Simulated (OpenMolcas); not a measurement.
**F, step by step**

Aim: a series of 9 runs (ROHF/def2-TZVP, CASSCF(7,4)/def2-TZVP, CASPT2(7,4)/def2-TZVP, CASPT2[IPEA 0](7,4)/def2-TZVP, SC-NEVPT2(7,4)/def2-TZVP, PC-NEVPT2(7,4)/def2-TZVP, MC-PDFT[tPBE](7,4)/def2-TZVP, MC-PDFT[ftPBE](7,4)/def2-TZVP, and more) of F. 

The results are computed with OpenMolcas 26.06.

### 1 A single-point energy at ROHF/def2-TZVP (run 1)

File struct.xyz:

```xyz
1

F      0.000000     0.000000     0.000000
```

File step1.inp:

```
&GATEWAY
 BASLIB=$CurrDir
 COORD=struct.xyz
 BASIS=def2-TZVP
 GROUP=NoSym

&SEWARD

&SCF
 UHF
 SPIN=2
 PRORBITALS=1

&RASSCF
 FILEORB=$Project.UnaOrb
 SPIN=2
 NACTEL=1 0 0
 INACTIVE=4
 RAS2=1
 OUTORBITALS=Canonical
 ORBLISTING=Nothing
```

The basis set def2-TZVP is read from a file made from the Basis Set Exchange's data (not shown).

The run is started by

```sh
$ export MOLCAS_MEM=1860
$ pymolcas step1.inp > step1.log
```

Output:

```text
--- Start Module: gateway ---
[...]
--- Stop Module: gateway /rc=_RC_ALL_IS_WELL_ ---
[...]
      Basis functions           31
[...]
--- Start Module: scf ---
[...]
       Convergence after   9 Iterations
[...]
::    Total SCF energy                                -99.4117985004
[...]
      Total spin, S                                     0.5018373829
[...]
--- Stop Module: scf /rc=_RC_ALL_IS_WELL_ ---
--- Start Module: rasscf ---
[...]
      Number of active orbitals                  1
[...]
      Spin quantum number                      0.5
[...]
      Active orbitals                            1
[...]
      Number of CSFs                             1
[...]
      Number of root(s) required                 1
[...]
      Convergence after  6 iterations
[...]
      printout of CI-coefficients larger than  0.05 for root  1
      energy=     -99.407167
      conf/sym  1     Coeff  Weight
             1  u   1.00000 1.00000
      Natural orbitals and occupation numbers for root  1
      sym 1:   1.000000
      ************************************************************************************************************************
      *                                                    Final results                                                     *
[...]
::    RASSCF root number  1 Total energy:    -99.40716747
[...]
      Total electronic charge=    9.000000
      Total            charge=   -0.000000
[...]
      Dipole Moment (debye):
      Origin of the operator (angstrom)=    0.0000    0.0000    0.0000
                   X=  4.1458E-16               Y=  1.4308E-16               Z= -5.0657E-17           Total=  4.4149E-16
      Quadrupole Moment (debye*angstrom):
[...]
--- Stop Module: rasscf /rc=_RC_ALL_IS_WELL_ ---
[...]
```

Run time: 1.9 s. Hardware: 1 thread of Arm Neoverse V2, shared host; peak memory 0.37 GiB.

### 2 The F atom: a single-point energy at CASSCF(7,4)/def2-TZVP (run 2)

struct.xyz is that of step 1.

File step2.input:

```
&GATEWAY
 BASLIB
 $CurrDir
 COORD
 struct.xyz
 BASIS
 def2-TZVP
 GROUP
 NoSym

&SEWARD

&RASSCF
 FILEORB
 $CurrDir/step1.RasOrb
 SPIN
 2
 NACTEL
 7 0 0
 INACTIVE
 1
 RAS2
 4
 ORBLISTING
 Nothing
```

The basis set def2-TZVP is read from a file made from the Basis Set Exchange's data (not shown).

Run the same way, it converges to -99.40717 Eh (log not shown).

### 3 The F atom: a single-point energy at CASPT2(7,4)/def2-TZVP (run 3)

struct.xyz is that of step 2.

File step3.input:

```
&GATEWAY
  BASLIB
  $CurrDir
  COORD
  struct.xyz
  BASIS
  def2-TZVP
  GROUP
  NoSym

&SEWARD

&RASSCF
  FILEORB
  $CurrDir/step2.RasOrb
  SPIN
  2
  NACTEL
  7 0 0
  INACTIVE
  1
  RAS2
  4
  ORBLISTING
  Nothing

&CASPT2
  IPEA
  0.25
  IMAGINARY
  0.1
  FROZEN
  1
```

The basis set def2-TZVP is read from a file made from the Basis Set Exchange's data (not shown).

Run the same way, it converges to -99.61281 Eh (log not shown).

Runs 4 to 8 aren't shown in full; the table further down has their settings and results.

### 4 The F atom: a single-point energy at MRCI(7,4)/def2-TZVP (run 9)

struct.xyz is that of step 3.

File step9.inp:

```
&gateway
  baslib
  $CurrDir
  coord
  struct.xyz
  basis
  def2-TZVP
  group
  NoSym

&seward

&rasscf
  fileorb
  $CurrDir/step2.RasOrb
  spin
  2
  nactel
  7 0 0
  inactive
  1
  ras2
  4
  orblisting
  Nothing

&motra
  lumorb
  frozen
  1

&guga
  electrons
  7
  spin
  2
  inactive
  0
  active
  4
  ciall
  1

&mrci
  sdci
```

The basis set def2-TZVP is read from a file made from the Basis Set Exchange's data (not shown).

The run is started by

```sh
$ export MOLCAS_MEM=1860
$ pymolcas step9.inp > step9.log
```

Output:

```text
--- Start Module: gateway ---
[...]
--- Stop Module: gateway /rc=_RC_ALL_IS_WELL_ ---
[...]
      Basis functions           31
[...]
      Number of active orbitals                  4
[...]
      Spin quantum number                      0.5
[...]
      Active orbitals                            4
[...]
      Number of CSFs                             4
[...]
      Number of root(s) required                 1
[...]
 ###    WARNING: Problems in orbital optimization.                           ###
 ###############################################################################
  Warning: In symmetry  1, orbital p=   2 has diagonal density matrix element D(p,p) close to two. (2 - D(p,p))=  0.000000E+00
[...]
 ###    WARNING: Problems in orbital optimization.                           ###
 ###############################################################################
  Warning: In symmetry  1, orbital p=   2 has diagonal density matrix element D(p,p) close to two. (2 - D(p,p))=  0.000000E+00
[...]
      Convergence after  4 iterations
[...]
      printout of CI-coefficients larger than  0.05 for root  1
      energy=     -99.407167
      conf/sym  1111     Coeff  Weight
             1  222u   1.00000 1.00000
      Natural orbitals and occupation numbers for root  1
      sym 1:   2.000000   2.000000   2.000000   1.000000
      ************************************************************************************************************************
      *                                                    Final results                                                     *
[...]
::    RASSCF root number  1 Total energy:    -99.40716747
[...]
      Dipole Moment (debye):
      Origin of the operator (angstrom)=    0.0000    0.0000    0.0000
                   X=  4.1457E-16               Y=  1.4308E-16               Z= -5.0658E-17           Total=  4.4149E-16
      Quadrupole Moment (debye*angstrom):
[...]
      *** WARNING: Default frozen orbitals is overwritten by user input.
      *** Default values:   1
[...]
--- Start Module: guga ---
[...]
--- Stop Module: guga /rc=_RC_ALL_IS_WELL_ ---
--- Start Module: mrci ---
[...]
       (But an ACPF correction will be computed)
       USE THE DEFAULT ACPF G-VALUE GFAC=  0.28571428571428570
[...]
                      CI ENERGY:   -99.61720432
[...]
                ACPF CORRECTION:    -0.00534869
[...]
      Total electronic charge=    9.000000
      Total            charge=    0.000000
[...]
     ACPF CORRECTION:     -0.00534869
[...]
  CI State   1     Total energy:    -99.61720432     QDav:     -0.00756523     QACPF:     -0.00534869
[...]
--- Stop Module: mrci /rc=_RC_ALL_IS_WELL_ ---
[...]
```

Wall time 1.6 s (1 thread of Arm Neoverse V2, shared host); peak memory 0.37 GiB.

### 5 Overview of the runs

```csv
run,level,active rule,inactive,energy (Eh),dipole moment (D) of the reference,wall time
1,ROHF/def2-TZVP,–,–,-99.407167,0.00,1.9 s
2,"CASSCF(7,4)/def2-TZVP",full valence,1,-99.407167,0.00,1.4 s
3,"CASPT2(7,4)/def2-TZVP",full valence,1,-99.612812,0.00,1.5 s
4,"CASPT2[IPEA 0](7,4)/def2-TZVP",full valence,1,-99.615223,0.00,1.5 s
5,"SC-NEVPT2(7,4)/def2-TZVP",full valence,1,-99.589716,0.00,1.5 s
6,"PC-NEVPT2(7,4)/def2-TZVP",full valence,1,-99.590086,0.00,1.5 s
7,"MC-PDFT[tPBE](7,4)/def2-TZVP",full valence,1,-99.653978,0.00,1.7 s
8,"MC-PDFT[ftPBE](7,4)/def2-TZVP",full valence,1,-99.684853,0.00,1.6 s
9,"MRCI(7,4)/def2-TZVP",full valence,1,-99.617204,0.00,1.6 s
```

### 6 Results

| quantity | value |
| --- | --- |
| F atom, run 9: total energy | -99.61720 Eh |
| F atom, run 9: dipole moment (CASSCF density) | 0.00 D |

What this shows: Below the ROHF energy at the same shape and in the same basis (def2-TZVP): CASSCF(7,4) +0.0 mEh; CASPT2(7,4) -205.6 mEh; CASPT2[IPEA 0](7,4) -208.1 mEh; SC-NEVPT2(7,4) -182.5 mEh; PC-NEVPT2(7,4) -182.9 mEh; MRCI(7,4) -210.0 mEh. Active-space methods hold only the correlation inside their space unless a perturbation or CI step follows. All runs together took 14 s, the longest 1.9 s.
